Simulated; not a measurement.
# interstitial O in Si: molecular dynamics, part 3 of 3

The plan is to see whether the interstitial stays in its void or moves on. The start is relaxed first. Runs: 200 steps of 1 fs under a Nosé-Hoover thermostat at 1200 K; 100 steps of 1.5 fs under a Langevin thermostat at 1680 K. The host cell (diamond) has 16 atoms; the extra atom is the last.

DFT PBE, plane waves, PAW, scalar-relativistic, collinear spin.

## Step 11: Positions and forces

Extended XYZ, with forces in eV/Å:

```xyz
17
Lattice="0.000 5.430 5.430 5.430 0.000 5.430 5.430 5.430 0.000" Properties=species:S:1:pos:R:3:forces:R:3 pbc="T T T" time_fs=25.5 T=893 dE=2.2157
Si   -0.062    0.136   -0.082    0.708   -0.259   -0.616
Si    1.187    1.470    1.236    0.861    1.519    0.426
Si    2.961    2.866   -0.206    0.980   -1.812    1.705
Si    4.327    4.165    1.342   -2.169   -0.164   -0.932
Si    2.815   -0.124    2.851   -1.323   -0.855   -1.338
Si    4.061    1.386    3.904   -0.840    0.639    1.273
Si    5.387    2.838    2.746    1.060   -2.092   -0.934
Si    6.686    3.808    4.221   -0.751    2.977    1.024
Si   -0.309    2.613    2.888    1.724    0.040    0.625
Si    1.188    4.035    4.095   -0.404   -0.259   -0.472
Si    2.719    5.181    2.735   -0.846    0.114   -0.903
Si    3.951    6.569    3.995   -0.393    0.257    1.562
Si    2.553    2.711    5.340    1.013   -0.630    0.520
Si    4.256    3.784    6.604   -1.738    0.979   -0.664
Si    5.309    5.526    5.475    1.349    0.226    0.269
Si    6.890    6.784    6.914   -1.150   -0.178   -0.633
O     5.603    2.952    5.960    1.918   -0.501   -0.912
17
Lattice="0.000 5.430 5.430 5.430 0.000 5.430 5.430 5.430 0.000" Properties=species:S:1:pos:R:3:forces:R:3 pbc="T T T" time_fs=49.5 T=834 dE=2.2237
Si   -0.022    0.161   -0.200    0.593    0.982    1.084
Si    1.240    1.603    1.327   -0.286    0.377   -1.104
Si    3.038    2.895   -0.069   -2.421   -1.120   -0.311
Si    4.275    4.200    1.214    0.587   -0.267    1.326
Si    2.785   -0.279    2.846   -0.027    0.789    0.054
Si    3.998    1.565    4.054    0.528   -1.474   -1.978
Si    5.559    2.706    2.576   -1.157    1.139    1.578
Si    6.593    4.049    4.299    0.939   -0.582   -0.522
Si   -0.289    2.618    2.960   -0.197   -0.548   -0.354
Si    1.084    4.054    4.047    0.935   -0.996   -0.006
Si    2.766    5.090    2.816   -0.186    0.859   -0.496
Si    3.949    6.526    4.260    0.527    0.419    0.057
Si    2.506    2.654    5.310   -1.199    0.200    0.910
Si    4.035    3.836    6.559    0.567   -0.386    1.231
Si    5.425    5.496    5.756   -1.389   -0.798   -1.901
Si    6.841    6.620    6.965    2.161    0.798    0.129
O     5.433    2.704    5.939    0.026    0.608    0.302
17
Lattice="0.000 5.430 5.430 5.430 0.000 5.430 5.430 5.430 0.000" Properties=species:S:1:pos:R:3:forces:R:3 pbc="T T T" time_fs=75.0 T=632 dE=2.3436
Si    0.108    0.262   -0.147   -0.627   -0.867   -0.610
Si    1.291    1.673    1.273   -1.128   -0.479    0.655
Si    2.787    2.752   -0.014    0.640    1.489    0.137
Si    4.297    4.195    1.210   -0.319   -0.444    0.176
Si    2.711   -0.290    2.828    0.663    1.832   -0.582
Si    3.961    1.518    3.881    0.069   -0.328    0.235
Si    5.620    2.786    2.594   -0.795    0.638    1.435
Si    6.712    4.298    4.311   -0.617   -1.893   -0.385
Si   -0.241    2.537    2.948   -0.288   -0.992    0.433
Si    1.150    3.964    3.985   -0.495    1.214    0.359
Si    2.740    5.160    2.809    1.970   -0.341    0.638
Si    3.998    6.516    4.450   -0.128    0.163   -1.692
Si    2.227    2.575    5.361    2.809   -0.344    0.102
Si    3.911    3.717    6.801   -0.238   -0.186   -1.004
Si    5.323    5.356    5.871    0.368    0.122    0.405
Si    7.001    6.623    7.049   -1.878    0.546   -0.894
O     5.314    2.692    6.101   -0.007   -0.131    0.591
17
Lattice="0.000 5.430 5.430 5.430 0.000 5.430 5.430 5.430 0.000" Properties=species:S:1:pos:R:3:forces:R:3 pbc="T T T" time_fs=100.5 T=989 dE=1.9449
Si    0.013    0.147   -0.163   -1.143    0.922    0.457
Si    1.210    1.597    1.238    1.202   -0.930    0.070
Si    2.809    2.840   -0.024   -0.453   -0.946    0.149
Si    4.330    4.038    1.190   -0.198    0.923    1.561
Si    2.760    0.001    2.675   -1.653   -0.867   -0.803
Si    3.938    1.479    3.828    1.168    0.701    1.570
Si    5.578    2.954    2.894   -0.352   -1.192   -1.186
Si    6.803    4.280    4.308    0.092    0.801    0.084
Si   -0.168    2.352    3.042    0.995    1.079   -0.557
Si    1.036    4.080    4.044    2.258   -1.414   -0.991
Si    2.958    5.245    2.917   -2.439   -1.527   -2.524
Si    3.978    6.502    4.349    0.520    0.831    2.047
Si    2.361    2.457    5.336    0.281    0.958   -0.346
Si    3.763    3.597    6.903   -0.174    1.209   -0.610
Si    5.274    5.283    5.940    0.086    0.357   -0.605
Si    6.825    6.722    7.051   -0.226   -0.607    0.849
O     5.206    2.634    6.495    0.036   -0.299    0.836
17
Lattice="0.000 5.430 5.430 5.430 0.000 5.430 5.430 5.430 0.000" Properties=species:S:1:pos:R:3:forces:R:3 pbc="T T T" time_fs=124.5 T=1137 dE=1.4281
Si   -0.223    0.071   -0.183    2.416   -1.336    1.239
Si    1.287    1.395    1.159    0.446    0.183   -0.762
Si    2.865    2.845   -0.170   -0.990    0.216    2.237
Si    4.296    4.021    1.340   -0.317   -0.356    0.414
Si    2.566    0.160    2.598    0.695   -0.798    0.746
Si    4.089    1.459    3.994   -1.201    0.051   -1.778
Si    5.621    2.892    3.057   -0.119   -0.344   -1.886
Si    6.872    4.340    4.322   -0.644    0.967   -0.089
Si    0.005    2.233    3.071    1.205   -0.965    1.675
Si    1.106    3.974    3.940    1.238    0.381    0.881
Si    2.874    5.145    2.798   -1.638    1.026    0.103
Si    3.936    6.546    4.462    0.881   -1.420   -1.615
Si    2.574    2.441    5.298   -2.954    0.603    0.465
Si    3.617    3.689    6.825    1.318    1.388    0.275
Si    5.231    5.258    5.907   -0.069   -0.084   -0.347
Si    6.664    6.690    7.071    1.504   -0.097   -0.003
O     4.974    2.498    6.966   -1.770    0.586   -1.555
17
Lattice="0.000 5.430 5.430 5.430 0.000 5.430 5.430 5.430 0.000" Properties=species:S:1:pos:R:3:forces:R:3 pbc="T T T" time_fs=150.0 T=1412 dE=0.6769
Si   -0.148   -0.123   -0.068    0.324    0.148   -0.844
Si    1.391    1.216    1.061   -0.336    0.734    0.128
Si    2.758    2.808    0.008    0.382   -0.147    0.033
Si    4.221    3.991    1.558   -1.005   -0.020   -1.796
Si    2.538    0.177    2.666    1.482   -1.128   -0.714
Si    4.026    1.393    3.921    0.026    0.291    1.306
Si    5.619    2.771    2.820    0.259    0.529    1.996
Si    6.872    4.517    4.312   -0.583   -2.496   -0.167
Si    0.274    2.103    3.173   -1.859    0.021   -2.819
Si    1.346    3.896    3.989   -2.120    1.340    0.370
Si    2.624    5.217    2.702    1.571    0.320    0.774
Si    3.955    6.407    4.311   -0.786    1.533   -0.511
Si    2.372    2.518    5.332    1.776   -0.908    1.136
Si    3.743    3.918    6.695   -0.749   -1.821    1.421
Si    5.216    5.269    5.751    1.298    0.376    0.288
Si    6.674    6.609    7.030   -0.078    0.801   -1.727
O     4.476    2.506    7.301    0.399    0.427    1.127
```

Reading of run 2. Against a set 1680 K the second half averages 1050 K, going from 632 to 1412 K over that half; 88 meV/atom has gone into potential energy, and a thermostat that acts over some 200 fs has not made it up in 150 fs. By the end 1 of 17 atoms (1 O) stand more than 1.63 Å from where they began, which a hop or a large turn of a group can both give. The interstitial O17 strays up to 2.05 Å from where this run began and ends 2.05 Å from it (the host's drift taken out).

## Step 12: Outcome

The summary covers parts 1 to 3.

| quantity | value |
| --- | --- |
| relaxation of the start | 8 moves, 1.245 eV lower |
| run 1: length | 200 steps of 1 fs |
| run 1: temperature, first and last step | 0 and 5 K |
| run 1: temperature, second half | mean 2 K, from 1 to 5 K |
| run 1: potential energy, second half | +0 meV/atom from this run's first step |
| run 1: largest change of the conserved energy | 0.00 meV/atom |
| run 1: mean square displacement, second half | O 0.003, Si 0.001 Å² |
| run 2: length | 100 steps of 1.5 fs |
| run 2: temperature, first and last step | 1581 and 1412 K |
| run 2: temperature, second half | mean 1050 K, from 628 to 1425 K |
| run 2: potential energy, second half | +88 meV/atom from this run's first step |
| run 2: mean square displacement, second half | O 1.8, Si 0.146 Å² |

Mean temperatures of the second halves: 2 K, 1050 K. In the last run: the interstitial O17 strays up to 2.05 Å from where this run began and ends 2.05 Å from it (the host's drift taken out). 150 fs on 17 atoms is far too short and small for converged averages. The settings are cheap ones for dynamics (low accuracy level or one k-point).

Wall time of the runs with 17 atoms in the input: PBE relaxation, 2.5 min; PBE dynamics run (2 runs), 14 to 20 min each. They ran on one thread of Arm Neoverse V2. Launch command: `dft run input.yaml --threads 1 --pin off --max-ram 3072MiB --backend cpu --events-out ev --progress --plain --runs-dir out`. This isn't a like-for-like benchmark. The machines were shared with other jobs. The program was a development build.
